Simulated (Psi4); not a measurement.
# SiNHF3 (SMILES [NH][Si](F)(F)F): UB3LYP/6-31G(d) (spherical functions)

What is the vertical ionisation energy of SiNHF3 at UB3LYP/6-31G* (spherical functions)? 

The calculation is run with Psi4 1.11.

## Step 1: The molecule

SiNHF3: 6 atoms, total charge 0, spin state doublet. As SMILES, `[NH][Si](F)(F)F`. The shape is that of a PBE0-D4/def2-TZVP optimisation.

Bond lengths: N1–Si2 1.723 Å, Si2–F3 1.568 Å, Si2–F4 1.573 Å, Si2–F5 1.573 Å, N1–H6 1.021 Å. Angles: N1–Si2–F3 109.4°, N1–Si2–F4 111.5°, N1–Si2–F5 111.4°, F3–Si2–F4 107.8°, F3–Si2–F5 107.8°, F4–Si2–F5 108.9°, Si2–N1–H6 114.3°.

## Step 2: Energy and gradient at UB3LYP/6-31G(d) (spherical functions)

f3hnsi.json

```json
{
  "schema_name": "qcschema_input",
  "schema_version": 1,
  "molecule": {
    "schema_name": "qcschema_molecule",
    "schema_version": 2,
    "symbols": ["N", "Si", "F", "F", "F", "H"],
    "geometry": [-1.84153811, 1.14252841, 1.34907548, 0.36585098, -0.16931946, -0.65403421, -0.16459515, 0.73245785, -3.42531757, 0.23262529, -3.13959098, -0.62398757, 3.12239448, 0.67954551, 0.06727425, -1.63518002, 0.63381414, 3.19968427],
    "molecular_charge": 0,
    "molecular_multiplicity": 2,
    "fix_symmetry": "c1"
  },
  "driver": "gradient",
  "model": {
    "method": "b3lyp",
    "basis": "6-31G*"
  },
  "keywords": {
    "reference": "uks",
    "puream": true,
    "e_convergence": 1e-09,
    "d_convergence": 1e-08,
    "scf_type": "pk",
    "dft_radial_points": 99,
    "dft_spherical_points": 590,
    "maxiter": 100
  }
}
```

Started as:

```bash
$ psi4 --qcschema f3hnsi.json -n 1 --memory 2200MB
```

stdout:

```text
[...]
  Running in c1 symmetry.
[...]
  Nuclear repulsion =  256.064953510434805
[...]
  Multiplicity = 2
[...]
  Nalpha       = 25
  Nbeta        = 24
[...]
    Number of basis functions: 76
[...]
   @UKS iter   1:  -644.31923666548289   -4.86644e-01   9.24933e-03 DIIS/ADIIS
[...]
   @UKS iter  12:  -644.49883779464540   -1.59162e-12   5.36134e-09 DIIS
[...]
   @S^2 Observed:                7.525243524E-01
[...]
    Orbital Energies [Eh]
    ---------------------
    Alpha Occupied:
       1A    -66.249202     2A    -24.716241     3A    -24.716175
       4A    -24.710294     5A    -14.385551     6A     -5.394550
       7A     -3.754764     8A     -3.754498     9A     -3.752041
      10A     -1.235560    11A     -1.208898    12A     -1.204977
      13A     -0.881723    14A     -0.593223    15A     -0.525143
      16A     -0.523836    17A     -0.511437    18A     -0.467727
      19A     -0.466457    20A     -0.458790    21A     -0.448660
      22A     -0.436210    23A     -0.425541    24A     -0.357101
      25A     -0.337181
    Alpha Virtual:
[...]
  @UKS Final Energy:  -644.49883779464540
   => Energetics <=
    Nuclear Repulsion Energy =            256.0649535104348047
    One-Electron Energy =               -1404.0242815996020909
    Two-Electron Energy =                 551.7510151965847172
    DFT Exchange-Correlation Energy =     -48.2905249020628418
    Empirical Dispersion Energy =           0.0000000000000000
    VV10 Nonlocal Energy =                  0.0000000000000000
    Total Energy =                       -644.4988377946453966
[...]
 Multipole Moments:
 ------------------------------------------------------------------------------------
     Multipole            Electronic (a.u.)      Nuclear  (a.u.)        Total (a.u.)
 ------------------------------------------------------------------------------------
 L = 1.  Multiply by 2.5417464519 to convert [e a0] to [Debye]
 Dipole X            :          1.9588447           -1.9662838           -0.0074391
 Dipole Y            :         -1.0970664            0.9656641           -0.1314023
 Dipole Z            :         -2.1301822            2.8531712            0.7229890
 Magnitude           :                                                    0.7348708
[...]
  -Total Gradient:
     Atom            X                  Y                   Z
    ------   -----------------  -----------------  -----------------
       1        0.006036562722    -0.004243888721    -0.002023621301
       2        0.004433566288    -0.002632792287    -0.003452298399
       3        0.003150986500    -0.004987003207     0.014477197854
       4        0.000774469459     0.015598121519    -0.000706663371
       5       -0.014416372569    -0.004413526841    -0.004347149177
       6        0.000013763836     0.000757767230    -0.004048183827
[...]
```

The result, in JSON:

```text
{
 "driver": "gradient",
 "model": {
  "method": "b3lyp",
  "basis": "6-31G*"
 },
 "success": true,
 "return_result": [0.006036562721599498, -0.0042438887214621135, -0.0020236213008128917, 0.004433566287886433, -0.0026327922868639945, -0.003452298398699368, 0.003150986500254374, -0.0049870032069326276, 0.01447719785356702, 0.0007744694590700093, 0.015598121519001834, -0.0007066633709886085, -0.014416372569249852, -0.004413526841363841, -0.004347149176820733, 1.3763836079289105e-05, 0.0007577672298774568, -0.004048183827272983],
 "properties": {
  "calcinfo_nbasis": 76,
  "calcinfo_nmo": 76,
  "calcinfo_nalpha": 25,
  "calcinfo_nbeta": 24,
  "calcinfo_natom": 6,
  "nuclear_repulsion_energy": 256.0649535104348,
  "return_energy": -644.4988377946454,
  "return_gradient": [0.006036562721599498, -0.0042438887214621135, -0.0020236213008128917, 0.004433566287886433, -0.0026327922868639945, -0.003452298398699368, 0.003150986500254374, -0.0049870032069326276, 0.01447719785356702, 0.0007744694590700093, 0.015598121519001834, -0.0007066633709886085, -0.014416372569249852, -0.004413526841363841, -0.004347149176820733, 1.3763836079289105e-05, 0.0007577672298774568, -0.004048183827272983],
  "scf_one_electron_energy": -1404.024281599602,
  "scf_two_electron_energy": 551.7510151965847,
  "scf_xc_energy": -48.29052490206284,
  "scf_dipole_moment": [-0.007439106072463009, -0.13140232710319943, 0.7229890323828161],
  "scf_total_energy": -644.4988377946454,
  "scf_total_gradient": [0.006036562721599498, -0.0042438887214621135, -0.0020236213008128917, 0.004433566287886433, -0.0026327922868639945, -0.003452298398699368, 0.003150986500254374, -0.0049870032069326276, 0.01447719785356702, 0.0007744694590700093, 0.015598121519001834, -0.0007066633709886085, -0.014416372569249852, -0.004413526841363841, -0.004347149176820733, 1.3763836079289105e-05, 0.0007577672298774568, -0.004048183827272983],
  "scf_iterations": 12
 }
}
```

It took 30 s on 1 thread of Intel Xeon Platinum 8259CL at 2.50GHz (Skylake/Cascade Lake), shared host; peak memory 0.89 GiB.

## Step 3: The singlet cation: the energy at B3LYP/6-31G(d) (spherical functions)

job.in

```
memory 2200 MB

molecule system {
  1 1
  N
  Si 1 R2
  F 2 R3 1 A3
  F 2 R4 3 A4 1 D4
  F 2 R5 3 A5 4 D5
  H 1 R6 2 A6 3 D6

  R2 = 1.72336
  R3 = 1.567525
  A3 = 109.35567
  R4 = 1.573461
  A4 = 107.79054
  D4 = 121.3266
  R5 = 1.573303
  A5 = 107.8234
  D5 = 117.44712
  R6 = 1.02148
  A6 = 114.2715
  D6 = 179.52235
  symmetry c1
  no_reorient
  no_com
}

set basis 6-31G*
set puream true
set e_convergence 1e-09
set d_convergence 1e-08
set scf_type pk
set dft_radial_points 99
set dft_spherical_points 590

E, wfn = energy('b3lyp', return_wfn=True)
print_variables()
```

Started as:

```bash
$ psi4 -i job.in -o job.out -n 1
```

job.out:

```text
[...]
  Running in c1 symmetry.
[...]
  Nuclear repulsion =  256.064937016476563
[...]
  Multiplicity = 1
[...]
  Nalpha       = 24
  Nbeta        = 24
[...]
    Number of basis functions: 76
[...]
   @RKS iter   1:  -643.89778403270248   -6.51911e-02   7.65360e-03 ADIIS/DIIS
[...]
   @RKS iter  14:  -644.02149064530454   -6.25278e-12   9.46948e-09 DIIS
[...]
    Orbital Energies [Eh]
    ---------------------
    Doubly Occupied:
       1A    -66.523794     2A    -24.977280     3A    -24.976692
       4A    -24.946995     5A    -14.804693     6A     -5.668443
       7A     -4.028127     8A     -4.027941     9A     -4.027144
      10A     -1.482275    11A     -1.458354    12A     -1.438436
      13A     -1.224459    14A     -0.877666    15A     -0.804735
      16A     -0.767306    17A     -0.754567    18A     -0.723810
      19A     -0.704742    20A     -0.704428    21A     -0.691994
      22A     -0.679709    23A     -0.663153    24A     -0.659179
[...]
  @RKS Final Energy:  -644.02149064530454
   => Energetics <=
    Nuclear Repulsion Energy =            256.0649370164765628
    One-Electron Energy =               -1390.6405744045114261
    Two-Electron Energy =                 538.4819189244412883
    DFT Exchange-Correlation Energy =     -47.9277721817108642
    Empirical Dispersion Energy =           0.0000000000000000
    VV10 Nonlocal Energy =                  0.0000000000000000
    Total Energy =                       -644.0214906453045387
[...]
 Multipole Moments:
 ------------------------------------------------------------------------------------
     Multipole            Electronic (a.u.)      Nuclear  (a.u.)        Total (a.u.)
 ------------------------------------------------------------------------------------
 L = 1.  Multiply by 2.5417464519 to convert [e a0] to [Debye]
 Dipole X            :          0.0035679           -0.0080098           -0.0044419
 Dipole Y            :         -0.0421056            0.9231048            0.8809992
 Dipole Z            :          1.2757102           -3.4766614           -2.2009512
 Magnitude           :                                                    2.3707311
[...]
```

Run time: 15 s. Hardware: 1 thread of Intel Xeon Platinum 8259CL at 2.50GHz (Skylake/Cascade Lake), shared host; peak memory 0.89 GiB.

## Step 4: Summary of results

At UB3LYP/6-31G* (spherical functions):

```
                                          quantity          value
                      doublet SiNHF3: total energy  -644.49884 Eh
                     doublet SiNHF3: dipole moment         1.87 D
doublet SiNHF3: HOMO energy (highest over α and β)       -8.59 eV
 doublet SiNHF3: LUMO energy (lowest over α and β)       -4.61 eV
                              doublet SiNHF3: ⟨S²⟩          0.753
          doublet SiNHF3: largest force on an atom     0.807 eV/Å
                      singlet cation: total energy  -644.02149 Eh
                       singlet cation: HOMO energy      -17.94 eV
                       singlet cation: LUMO energy      -15.87 eV
                     singlet cation: HOMO–LUMO gap        2.07 eV
vertical ionisation energy (to the singlet cation)      12.989 eV
```

What this shows: The vertical ionisation energy comes to 12.99 eV (300 kcal/mol). The largest force (doublet SiNHF3) is 0.81 eV/Å: the shape isn't a stationary point for this species at this level. Only the singlet of the ionised species was computed; a triplet could lie lower.
